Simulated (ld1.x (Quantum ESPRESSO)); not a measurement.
**A TM potential for neodymium, from input to tests**

Task: generate the file, and judge it by its errors in other configurations, its logarithmic derivatives, its ghosts and its cutoff.

Method: ld1.x (Quantum ESPRESSO) 7.5, LDA (PW92), scalar-relativistic.

## 1. Starting point

The settings as typed:

- element: neodymium (Nd, Z = 60)
- type: norm-conserving Troullier–Martins (Kleinman–Bylander form)
- frozen core: [Kr] 4d10 5s2
- valence charge: 12
- reference configuration: 4f4 5p6 5d0 6s1.75 6p0 (charge +0.25)
- partial waves: 5p (bound): rc 2.55 bohr; 5d (bound, empty): rc 2.35 bohr; 4f (bound): rc 1.60 bohr; 6s (bound): rc 3.55 bohr
- local potential: the s channel
- core correction: a·sin(br)/r model core inside 0.75 bohr

An earlier all-electron run gives the scale for the radii.

All-electron outer shells of the reference configuration (LDA (PW92), scalar-relativistic, ld1.x):

```
shell  level (eV)  outermost node (bohr)  outermost maximum (bohr)
   4d     -117.94                   0.29                      0.62
   5s      -41.98                   0.72                      1.32
   5p      -23.56                   0.77                      1.50
   6s       -4.78                   1.77                      3.64
   5d       -3.33                   0.88                      2.24
   4f       -3.33                      –                      0.67
   6p       -2.24                   2.13                      4.86
```

## 2. Generating the potential

Input file Nd.in:

```
 &input
   title='Nd', zed=60., rel=1, dft='PW', iswitch=3,
   config='[Xe] 4f4 5d0 6s1.75 6p0',
   nld=4, rlderiv=3.85, eminld=-4.0, emaxld=5.0, deld=0.02
 /
 &inputp
   pseudotype=2, tm=.true., lloc=0,
   nlcc=.true., rcore=0.75,
   file_pseudopw='Nd.UPF', file_wfcaegen='ae.wfc', file_wfcncgen='nc.wfc', file_beta='beta', file_chi='chi'
 /
4
5P  2  1   6.00   0.00  2.55  2.55  0.0
5D  3  2   0.00   0.00  2.35  2.35  0.0
4F  4  3   4.00   0.00  1.60  1.60  0.0
6S  1  0   1.75   0.00  3.55  3.55  0.0
 &test
   configts(1)='4f4 5p6 5d0 6s1.75 6p0'
 /
```

On the command line:

```bash
$ ld1.x < Nd.in > Nd.out
```

Output in Nd.out (without the banner and most projector matrices):

```text
     Program LD1 v.7.5
     --------------------------- All-electron run ----------------------------

     Nd
     scalar relativistic calculation

     atomic number is 60.00
     dft =PW   lsd =0 sic =0 latt =0  beta=0.20 tr2=1.0E-14
     Exchange-correlation= PW
                           (   1   4   0   0   0   0   0)
     mesh =1257 r(mesh) = 100.04854 a.u. xmin = -7.00 dx = 0.01250
     1 Ry =  13.60569312 eV, c = 137.03599908

     n l     nl                  e(Ry)          e(Ha)          e(eV)
     1 0     1S 1( 2.00)     -3187.0346     -1593.5173    -43361.8153
     2 0     2S 1( 2.00)      -515.6440      -257.8220     -7015.6935
     2 1     2P 1( 6.00)      -461.1816      -230.5908     -6274.6957
     3 0     3S 1( 2.00)      -111.9106       -55.9553     -1522.6208
     3 1     3P 1( 6.00)       -94.7340       -47.3670     -1288.9215
     4 0     4S 1( 2.00)       -22.3019       -11.1509      -303.4324
     4 1     4P 1( 6.00)       -16.6721        -8.3361      -226.8357
     3 2     3D 1(10.00)       -70.8466       -35.4233      -963.9175
     5 0     5S 1( 2.00)        -3.0854        -1.5427       -41.9790
     5 1     5P 1( 6.00)        -1.7319        -0.8659       -23.5637
     4 2     4D 1(10.00)        -8.6687        -4.3344      -117.9443
     4 3     4F 1( 4.00)        -0.2444        -0.1222        -3.3246
     5 2     5D 1( 0.00)        -0.2449        -0.1225        -3.3323
     6 0     6S 1( 1.75)        -0.3513        -0.1757        -4.7798
     6 1     6P 1( 0.00)        -0.1644        -0.0822        -2.2372

     final scf error:  4.3E-15 reached in  30 iterations

     Etot =  -19234.117386 Ry,   -9617.058693 Ha, -261693.498648 eV

     Ekin =   20467.286312 Ry,   10233.643156 Ha,  278471.616618 eV
     Encl =  -46723.160786 Ry,  -23361.580393 Ha, -635700.987387 eV
     Eh   =    7452.116864 Ry,    3726.058432 Ha,  101391.215169 eV
     Exc  =    -430.359776 Ry,    -215.179888 Ha,   -5855.343048 eV

     normalization and overlap integrals

     s(1S/1S) =  1.000000  <r> =   0.0236  <r2> =    0.0008  r(max) =   0.0151
     s(2S/2S) =  1.000000  <r> =   0.1010  <r2> =    0.0120  r(max) =   0.0857
     s(2P/2P) =  1.000000  <r> =   0.0888  <r2> =    0.0096  r(max) =   0.0693
     s(3S/3S) =  1.000000  <r> =   0.2667  <r2> =    0.0812  r(max) =   0.2449
     s(3P/3P) =  1.000000  <r> =   0.2647  <r2> =    0.0812  r(max) =   0.2389
     s(4S/4S) =  1.000000  <r> =   0.6076  <r2> =    0.4168  r(max) =   0.5659
     s(4P/4P) =  1.000000  <r> =   0.6435  <r2> =    0.4712  r(max) =   0.5875
     s(3D/3D) =  1.000000  <r> =   0.2418  <r2> =    0.0689  r(max) =   0.1956
     s(5S/5S) =  1.000000  <r> =   1.4711  <r2> =    2.4368  r(max) =   1.3240
     s(5P/5P) =  1.000000  <r> =   1.7298  <r2> =    3.4056  r(max) =   1.5003
     s(4D/4D) =  1.000000  <r> =   0.7075  <r2> =    0.5813  r(max) =   0.6176
     s(4F/4F) =  1.000000  <r> =   1.1210  <r2> =    1.7924  r(max) =   0.6657
     s(5D/5D) =  1.000000  <r> =   3.1494  <r2> =   12.1124  r(max) =   2.2382
     s(6S/6S) =  1.000000  <r> =   4.2589  <r2> =   20.5031  r(max) =   3.6443
     s(6P/6P) =  1.000000  <r> =   5.6748  <r2> =   36.5561  r(max) =   4.8581

     ------------------------ End of All-electron run ------------------------

     --------------------- Generating NC pseudopotential ---------------------

      Generating local pot.: lloc=0, matching radius rcloc =   3.5500

      Computing core charge for nlcc:

       r > 0.75 : true rho core
       r < 0.75 : rho core = a sin(br)/r    a=  57.21  b=   3.30

      Integrated core pseudo-charge :  21.49

      Wfc   5P  rcut= 2.536  Using Troullier-Martins method

      Wfc   5D  rcut= 2.353  Using Troullier-Martins method

      Wfc   4F  rcut= 1.617  Using Troullier-Martins method

     ------------------- End of pseudopotential generation -------------------

     [... the all-electron block is printed once more ...]


     Computing logarithmic derivative in   3.85521
     Computing logarithmic derivative in   3.85521
     Computing the partial wave expansion
       no projector for channel:   0
     R is outside the sphere for l=    1 j= 0.00
     R is outside the sphere for l=    2 j= 0.00
     R is outside the sphere for l=    3 j= 0.00

     ---------------------- Testing the pseudopotential ----------------------

     Nd
     scalar relativistic calculation

     atomic number is 60.00   valence charge is 12.00
     dft =PW   lsd =0 sic =0 latt =0  beta=0.20 tr2=1.0E-14
     mesh =1257 r(mesh) = 100.04854 xmin = -7.00 dx = 0.01250

     n l     nl             e AE (Ry)        e PS (Ry)    De AE-PS (Ry)
     4 3     4F   1( 4.00)       -0.24436       -0.24435       -0.00000
     2 1     5P   1( 6.00)       -1.73190       -1.73190        0.00000
     3 2     5D   1( 0.00)       -0.24492       -0.24492       -0.00000
     1 0     6S   1( 1.75)       -0.35131       -0.35131        0.00000
     3 1     6P   1( 0.00)       -0.16443       -0.14063       -0.02380  !

     eps = 1.5E-15  iter = 15

     Etot =  -19234.117386 Ry,   -9617.058693 Ha, -261693.498648 eV
     Etotps =  -135.941865 Ry,     -67.970932 Ha,   -1849.583292 eV

     Ekin =      87.263393 Ry,      43.631696 Ha,    1187.278944 eV
     Encl =    -114.981555 Ry,     -57.490777 Ha,   -1564.403746 eV
     Ehrt =      70.282178 Ry,      35.141089 Ha,     956.237751 eV
     Ecxc =     -72.804988 Ry,     -36.402494 Ha,    -990.562327 eV
     (Ecc =     -55.314579 Ry,     -27.657289 Ha,    -752.593181 eV)
     Epseu=    -105.700893 Ry,     -52.850447 Ha,   -1438.133914 eV

     ---------------------- End of pseudopotential test ----------------------
```

Run time: 2.4 s. Hardware: 1 thread, shared host. This counts the later configuration tests of the new file too.

All-electron and pseudo partial waves u(r) = r·R(r), from the program's wave files:

```csv
r (bohr),5p AE,5p PS
0.178,0.2929,0.0287
0.355,-0.1928,0.1102
0.533,-0.4432,0.2343
0.710,-0.1461,0.3829
0.888,0.2760,0.5369
1.065,0.6035,0.6735
1.243,0.7961,0.7760
1.420,0.8724,0.8315
1.598,0.8691,0.8381
1.775,0.8172,0.8015
1.953,0.7395,0.7342
2.130,0.6522,0.6512
2.308,0.5640,0.5639
2.485,0.4812,0.4812
2.662,0.4063,0.4063
2.840,0.3399,0.3399
3.018,0.2825,0.2825
3.195,0.2339,0.2339
3.373,0.1925,0.1925
3.550,0.1582,0.1582
3.728,0.1294,0.1294
3.905,0.1058,0.1058
4.083,0.0861,0.0861
4.260,0.0701,0.0701
4.438,0.0569,0.0569
4.615,0.0461,0.0461
```

(Part 1 of 2 ends here.)
